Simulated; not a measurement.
Debugging a rigid scan of one bond length of FH4SiSn, SMILES [F][SnH][SiH3] (unnamed code through its Python package).

The script, `scan.py`:
```python
"""Stretching a bond of FH4SiSn, the rest held rigid."""

import dft as az
import matplotlib.pyplot as plt
import numpy as np


def main() -> None:
    geometry_ang = [
        ("F", (-1.7155, -1.649, 1.3257)),
        ("Sn", (-0.3096, -1.4709, 0.0362)),
        ("Si", (0.5635, 0.8804, 0.0323)),
        ("H", (-0.8207, -1.847, -1.5685)),
        ("H", (1.7011, 0.9763, -0.9387)),
        ("H", (1.0897, 1.2243, 1.3902)),
        ("H", (-0.4473, 1.8178, -0.3229)),
    ]
    geometry = az.Crystal.molecule()
    for symbol, xyz in geometry_ang:
        geometry = geometry.atom(symbol, xyz)

    symbols = [site.symbol for site in geometry.cartesian_sites]
    start = np.array([site.position_ang for site in geometry.cartesian_sites])
    axis = (start[5] - start[2]) / np.linalg.norm(start[5] - start[2])
    moving = [5]
    lengths, energies = [1.317, 1.377, 1.436, 1.496, 1.556, 1.616, 1.676, 1.766], []
    for length in lengths:
        xyz = start.copy()
        xyz[moving] += (length - np.linalg.norm(start[5] - start[2])) * axis
        point = az.Crystal.molecule()
        for symbol, place in zip(symbols, xyz):
            point = point.atom(symbol, place.tolist())
        base = point.calculation().basis(gaussian="def-2SVP").correlation("MP2").spin("collinear", total=1)
        r = base.run(threads=1).report
        energies.append(r["free_energy_ev"])
        print(f"r = {length:6.3f} A  E = {energies[-1]:.5f} eV  <S^2> = {abs(r['mean_field']['state']['spin_squared']):.3f}")

    # quartic fit about the minimum
    fit = np.polynomial.Polynomial.fit(lengths, np.array(energies) - min(energies), 4).convert()
    roots = [r.real for r in fit.deriv().roots() if abs(r.imag) < 1e-9 and fit.deriv(2)(r.real) > 0]
    r_e = min(roots, key=lambda r: abs(r - lengths[int(np.argmin(energies))]))
    print(f"minimum of the fit at {r_e:.4f} A, force constant {fit.deriv(2)(r_e):.2f} eV/A^2")
    plt.figure(figsize=(4.5, 3))
    plt.plot(lengths, np.array(energies) - min(energies), "o-")
    plt.xlabel("bond length (A)")
    plt.ylabel("E - E(min) (eV)")
    plt.tight_layout()
    plt.savefig("scan.png", dpi=100)


if __name__ == "__main__":
    main()
```

```console
$ python scan.py
Traceback (most recent call last):
  File "scan.py", line 52, in <module>
    main()
    ~~~~^^
  File "scan.py", line 34, in main
    r = base.run(threads=1).report
        ~~~~~~~~^^^^^^^^^^^
  ...
dft.GaussianBasisError: pseudopotentials/gaussian/def-2svp.bse can't be read: No such file or directory (os error 2)
```
(Library frames cut from the traceback.)

Why does it end like this?

The fault: the library has no basis set of that name. Mended:

```diff
--- before
+++ after
@@ -32,3 +32,3 @@
             point = point.atom(symbol, place.tolist())
-        base = point.calculation().basis(gaussian="def-2SVP").correlation("MP2").spin("collinear", total=1)
+        base = point.calculation().basis(gaussian="def2-SVP").correlation("MP2").spin("collinear", total=1)
         r = base.run(threads=1).report
```

After the fix:

```console
$ python scan.py
r =  1.317 A  E = -16442.02403 eV  <S^2> = 0.756
r =  1.377 A  E = -16442.23531 eV  <S^2> = 0.756
r =  1.436 A  E = -16442.33778 eV  <S^2> = 0.756
r =  1.496 A  E = -16442.35836 eV  <S^2> = 0.756
r =  1.556 A  E = -16442.31363 eV  <S^2> = 0.756
r =  1.616 A  E = -16442.21889 eV  <S^2> = 0.756
r =  1.676 A  E = -16442.08630 eV  <S^2> = 0.756
r =  1.766 A  E = -16441.83694 eV  <S^2> = 0.756
minimum of the fit at 1.4825 A, force constant 19.27 eV/A^2
```

Total energies depend on the basis set; only differences at equal settings carry meaning. The rest of the molecule is held rigid at a force-field or estimated start geometry, and the basis set is modest; single-reference methods fail as a bond breaks. def2 sets replace the cores of elements past krypton by effective core potentials. The run takes the species as open-shell (spin multiplicity 2), which needn't be its ground state. S² is that of the Hartree-Fock reference. Spin-orbit coupling of the heavy open-shell atom is left out. Finished in 13 s on 1 thread of Arm Neoverse V1 (shared host), peak memory 0.27 GiB.
